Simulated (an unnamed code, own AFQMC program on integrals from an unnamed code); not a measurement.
# AlGeH (triplet): quantum Monte Carlo beside coupled cluster at distance Ge1–Al2 = 1.940 Å, cc-pVDZ, part 2 of 2

unnamed code, Gaussian basis, and an in-house AFQMC program on its integrals; all values are calculated; cc-pVDZ, frozen cores. Earlier steps stand in the parts before.

### 10 Phaseless AFQMC, CISD trial on UHF

It reads the integrals that the CCSD(T) run on this determinant wrote.

The run is started by

```sh
$ afqmc ham --method phaseless --trial cisd --walkers 60 --populations 1 --least-time 40 --time-step 0.005 --steps-per-block 50 --equilibration-blocks 28 --max-blocks 300 --target-error 0.00034 --factor-cut 1e-05 --start spin_pure --seed 2734 --release-times 0.24,0.51,0.99,1.62,2.4 --release-step 0.03 --release-every 4 --taylor-order 6
```

The program printed:

```text
orbitals 31  electrons 5 3  factors 237 of 553
reference energy -2317.71878195 Eh
CCSD correlation -0.13342144 Eh in 11 cycles, weight of the determinant in the CISD state 0.8917
energy of the start -2317.851879 Eh
 block  time / (1/Eh)  mean weight  energy / Eh
     1     0.250  1.0003  -2317.850703
     2     0.500  0.9991  -2317.850958
     3     0.750  0.9988  -2317.851829
     4     1.000  1.0006  -2317.852534
     5     1.250  0.9992  -2317.853003
     6     1.500  0.9999  -2317.853530
     7     1.750  1.0001  -2317.854725
     8     2.000  0.9992  -2317.855853
     9     2.250  0.9996  -2317.854528
    10     2.500  0.9999  -2317.855812
    13     3.250  1.0007  -2317.857590
    17     4.250  1.0009  -2317.856669
    21     5.250  1.0010  -2317.857740
    25     6.250  1.0000  -2317.857190
    29     7.250  0.9989  -2317.854928
    33     8.250  1.0008  -2317.854017
    37     9.250  0.9984  -2317.857498
    41    10.250  1.0000  -2317.856898
    45    11.250  0.9997  -2317.854896
    49    12.250  1.0011  -2317.854388
    53    13.250  0.9986  -2317.855445
    57    14.250  1.0004  -2317.857388
    61    15.250  0.9998  -2317.860536
    65    16.250  0.9986  -2317.855984
    69    17.250  1.0023  -2317.856252
    73    18.250  1.0001  -2317.859546
    77    19.250  1.0001  -2317.853259
    81    20.250  0.9989  -2317.855581
    85    21.250  1.0000  -2317.854729
    89    22.250  1.0008  -2317.855179
    93    23.250  1.0010  -2317.853881
    97    24.250  1.0005  -2317.856688
   101    25.250  1.0014  -2317.855155
   105    26.250  1.0017  -2317.856804
   109    27.250  0.9994  -2317.860049
   113    28.250  0.9984  -2317.856021
   117    29.250  1.0015  -2317.856660
   121    30.250  0.9998  -2317.856685
   125    31.250  0.9997  -2317.864002
   129    32.250  1.0006  -2317.856463
   133    33.250  1.0000  -2317.858026
   137    34.250  0.9990  -2317.856767
   141    35.250  1.0002  -2317.856228
   145    36.250  1.0014  -2317.856913
   149    37.250  1.0005  -2317.855910
   153    38.250  1.0022  -2317.859062
   157    39.250  0.9994  -2317.862984
   161    40.250  1.0002  -2317.857745
   165    41.250  0.9980  -2317.856109
   169    42.250  0.9994  -2317.856628
   173    43.250  0.9993  -2317.860137
   177    44.250  0.9986  -2317.855628
   181    45.250  0.9999  -2317.860446
   185    46.250  0.9998  -2317.858431
blocks merged  error / Eh  count
     1  0.000168  160
     2  0.000209  80
     4  0.000253  40
     8  0.000273  20
    16  0.000272  10
released: time / (1/Eh)  energy / Eh  error  mean overlap
  0.24  -2317.857018  0.000358  1.0055
  0.51  -2317.857370  0.000347  1.0139
  0.99  -2317.857231  0.000225  1.0234
  1.62  -2317.857734  0.000312  1.0166
  2.40  -2317.857435  0.000290  1.0280
energy -2317.856927 +/- 0.000273 Eh
```

Energy -63072.1001 ± 0.0074 eV. The run doesn't count as converged. Caveats: constraint bias not in the error; halves of the run differ.

### 11 Phaseless AFQMC, single-determinant trial on UHF

It reads the integrals that the CCSD(T) run on this determinant wrote.

The run is started by

```sh
$ afqmc ham --method phaseless --trial hf --walkers 120 --populations 1 --least-time 40 --time-step 0.005 --steps-per-block 20 --equilibration-blocks 112 --max-blocks 600 --target-error 0.00102 --factor-cut 1e-05 --start spin_pure --seed 8328 --taylor-order 6
```

The program printed:

```text
orbitals 31  electrons 5 3  factors 237 of 553
reference energy -2317.71878195 Eh
CCSD correlation -0.13342144 Eh in 11 cycles, weight of the determinant in the CISD state 0.8917
energy of the start -2317.719004 Eh
 block  time / (1/Eh)  mean weight  energy / Eh
     1     0.100  1.0009  -2317.736208
     2     0.200  1.0007  -2317.751379
     3     0.300  1.0015  -2317.764278
     4     0.400  0.9995  -2317.771727
     5     0.500  1.0011  -2317.776651
     6     0.600  1.0008  -2317.787012
     7     0.700  1.0000  -2317.796415
     8     0.800  1.0010  -2317.802421
     9     0.900  1.0011  -2317.809988
    10     1.000  0.9997  -2317.813778
    14     1.400  1.0000  -2317.827929
    27     2.700  0.9991  -2317.845193
    40     4.000  1.0002  -2317.887933
    53     5.300  0.9995  -2317.872690
    66     6.600  1.0004  -2317.858133
    79     7.900  0.9992  -2317.841396
    92     9.200  0.9988  -2317.850288
   105    10.500  0.9990  -2317.853919
   118    11.800  0.9988  -2317.850839
   131    13.100  0.9996  -2317.854940
   144    14.400  0.9998  -2317.859442
   157    15.700  0.9996  -2317.865873
   170    17.000  1.0001  -2317.871586
   183    18.300  1.0011  -2317.857206
   196    19.600  0.9991  -2317.857986
   209    20.900  0.9999  -2317.853093
   222    22.200  1.0019  -2317.863789
   235    23.500  0.9984  -2317.846995
   248    24.800  1.0008  -2317.845440
   261    26.100  1.0009  -2317.857555
   274    27.400  1.0005  -2317.850162
   287    28.700  0.9999  -2317.866640
   300    30.000  1.0011  -2317.848515
   313    31.300  0.9988  -2317.855630
   326    32.600  0.9998  -2317.850295
   339    33.900  1.0010  -2317.844399
   352    35.200  1.0004  -2317.846553
   365    36.500  1.0000  -2317.868137
   378    37.800  1.0009  -2317.850391
   391    39.100  1.0004  -2317.865863
   404    40.400  0.9953  -2317.832143
   417    41.700  1.0013  -2317.855957
   430    43.000  1.0001  -2317.854951
   443    44.300  1.0002  -2317.864204
   456    45.600  0.9996  -2317.848209
   469    46.900  0.9987  -2317.872626
   482    48.200  1.0004  -2317.842971
   495    49.500  1.0000  -2317.858086
   508    50.800  1.0000  -2317.858906
   521    52.100  1.0007  -2317.845172
blocks merged  error / Eh  count
     1  0.000403  410
     2  0.000540  205
     4  0.000713  102
     8  0.000859  51
    16  0.001001  25
    32  0.001157  12
energy -2317.854083 +/- 0.001001 Eh
```

Energy -63072.0227 ± 0.0272 eV. Caveats: constraint bias not in the error.

### 12 Free-projection AFQMC, CISD trial on UHF

It reads the integrals that the CCSD(T) run on this determinant wrote.

The run is started by

```sh
$ afqmc ham --method free --trial cisd --walkers 60 --time-step 0.03 --max-blocks 80 --target-error 0.00034 --factor-cut 1e-05 --seed 2164 --times 0,0.3,0.6,1.2,1.8,2.4,3.6,4.8,6 --taylor-order 8
```

The program printed:

```text
orbitals 31  electrons 5 3  factors 237 of 553
reference energy -2317.71878195 Eh
CCSD correlation -0.13342144 Eh in 11 cycles, weight of the determinant in the CISD state 0.8917
repeat  energy at the last time / Eh  error
    10  -2317.858467  0.000752
    20  -2317.858000  0.000663
    30  -2317.857817  0.000493
    40  -2317.857863  0.000424
    50  -2317.857675  0.000380
    60  -2317.857755  0.000348
    70  -2317.857879  0.000320
time / (1/Eh)  energy / Eh  error  mean overlap
  0.00  -2317.852090  0.000072  1.1208
  0.30  -2317.854226  0.000097  1.1265
  0.60  -2317.855494  0.000109  1.1209
  1.20  -2317.856721  0.000128  1.1194
  1.80  -2317.857370  0.000159  1.1214
  2.40  -2317.857448  0.000194  1.1346
  3.60  -2317.857928  0.000232  1.1137
  4.80  -2317.857496  0.000242  1.1187
  6.00  -2317.857919  0.000320  1.1106
energy -2317.857919 +/- 0.000320 Eh
```

Energy -63072.1271 ± 0.0087 eV. Caveats: remainder of the start not in the error.

### 13 Phaseless AFQMC, single-determinant trial on UHF (settings varied)

It reads the integrals that the CCSD(T) run on this determinant wrote.

The run is started by

```sh
$ afqmc ham --method phaseless --trial hf --walkers 10 --populations 1 --least-time 40 --time-step 0.005 --steps-per-block 10 --equilibration-blocks 120 --max-blocks 400 --target-error 0.00068 --factor-cut 1e-06 --start spin_pure --seed 3921 --taylor-order 8
```

The program printed:

```text
orbitals 31  electrons 5 3  factors 270 of 553
reference energy -2317.71878195 Eh
CCSD correlation -0.13342138 Eh in 11 cycles, weight of the determinant in the CISD state 0.8917
energy of the start -2317.719004 Eh
 block  time / (1/Eh)  mean weight  energy / Eh
     1     0.050  0.9972  -2317.727850
     2     0.100  0.9994  -2317.736950
     3     0.150  1.0036  -2317.739772
     4     0.200  1.0031  -2317.747887
     5     0.250  1.0018  -2317.756296
     6     0.300  1.0008  -2317.765575
     7     0.350  1.0033  -2317.771028
     8     0.400  0.9980  -2317.778614
     9     0.450  1.0037  -2317.782595
    10     0.500  1.0028  -2317.797630
    14     0.700  1.0021  -2317.836635
    27     1.350  0.9998  -2317.848221
    40     2.000  1.0001  -2317.832768
    53     2.650  1.0022  -2317.839162
    66     3.300  0.9993  -2317.838243
    79     3.950  1.0025  -2317.864983
    92     4.600  0.9990  -2318.171681
   105     5.250  0.9950  -2317.907819
   118     5.900  1.0013  -2317.925297
   131     6.550  1.0021  -2317.911472
   144     7.200  0.9951  -2317.915757
   157     7.850  1.0078  -2317.886759
   170     8.500  1.0015  -2317.882173
   183     9.150  1.0021  -2317.884377
   196     9.800  0.9962  -2317.861722
   209    10.450  0.9959  -2317.814974
   222    11.100  0.9998  -2317.851589
   235    11.750  0.9995  -2317.893862
   248    12.400  0.9965  -2317.891060
   261    13.050  1.0019  -2317.875342
   274    13.700  1.0022  -2317.864640
   287    14.350  0.9977  -2317.825874
   300    15.000  0.9988  -2317.823890
   313    15.650  0.9999  -2317.803231
   326    16.300  1.0033  -2317.809230
   339    16.950  1.0021  -2317.861436
   352    17.600  1.0012  -2317.871961
   365    18.250  1.0005  -2317.901338
   378    18.900  0.9980  -2317.871449
   391    19.550  0.9966  -2317.855128
   404    20.200  1.0011  -2317.834621
   417    20.850  0.9988  -2317.907554
   430    21.500  1.0006  -2317.908947
   443    22.150  0.9984  -2317.822445
   456    22.800  0.9974  -2317.900030
   469    23.450  0.9947  -2317.847001
   482    24.100  1.0027  -2317.875876
   495    24.750  1.0008  -2317.863641
   508    25.400  0.9996  -2317.854527
blocks merged  error / Eh  count
     1  0.001764  400
     2  0.002430  200
     4  0.003368  100
     8  0.004550  50
    16  0.006065  25
    32  0.007487  12
energy -2317.865641 +/- 0.006065 Eh
```

Energy -63072.3372 ± 0.1650 eV. The run doesn't count as converged. Caveats: constraint bias not in the error; error not settled; error above the target. The error still grows with block length (0.1238 to 0.2037 eV), so the bar may be too small.

### 14 All levels side by side

On the UHF determinant, counted from CCSDT(Q) (a yardstick, not exact):

```
                                                             level  energy (eV)  from CCSDT(Q) (kcal/mol)  statistical error (kcal/mol)
                                                                HF  -63068.3410                    +87.32                                       
                                                               MP2  -63071.1989                    +21.41                                       
                                                              CCSD  -63071.9716                     +3.59                                       
                                                           CCSD(T)  -63072.0895                     +0.87                                       
                                                          CCSDT(Q)  -63072.1274                      0.00                                       
Phaseless AFQMC, single-determinant trial, step 0.005, 120 walkers  -63072.0227                     +2.41                          0.63
          Free-projection AFQMC, CISD trial, step 0.03, 60 walkers  -63072.1271                     +0.01                          0.20
```

The functionals' totals stand on their own zeros and serve differences with other points: PBE -63114.493 eV; r2SCAN -63125.743 eV; PBE0 -63116.609 eV; B3LYP -63128.643 eV; wB97M-V -63123.215 eV; B2PLYP -63112.048 eV.

### 15 What came out

This closing draws on all 2 parts.

```
                                                      quantity                  value
                                  CCSD(T) on UHF from CCSDT(Q)         +0.87 kcal/mol
Phaseless AFQMC, single-determinant trial on UHF from CCSDT(Q)  +2.41 ± 0.63 kcal/mol
        Free-projection AFQMC, CISD trial on UHF from CCSDT(Q)  +0.01 ± 0.20 kcal/mol
```

In words: Free projection has no constraint; at the last time it gives +0.01 ± 0.20 kcal/mol, and from a start that isn't spin pure other spins can mix in. Error bars are statistical and leave out the constraint, the time step and what remains of the start.
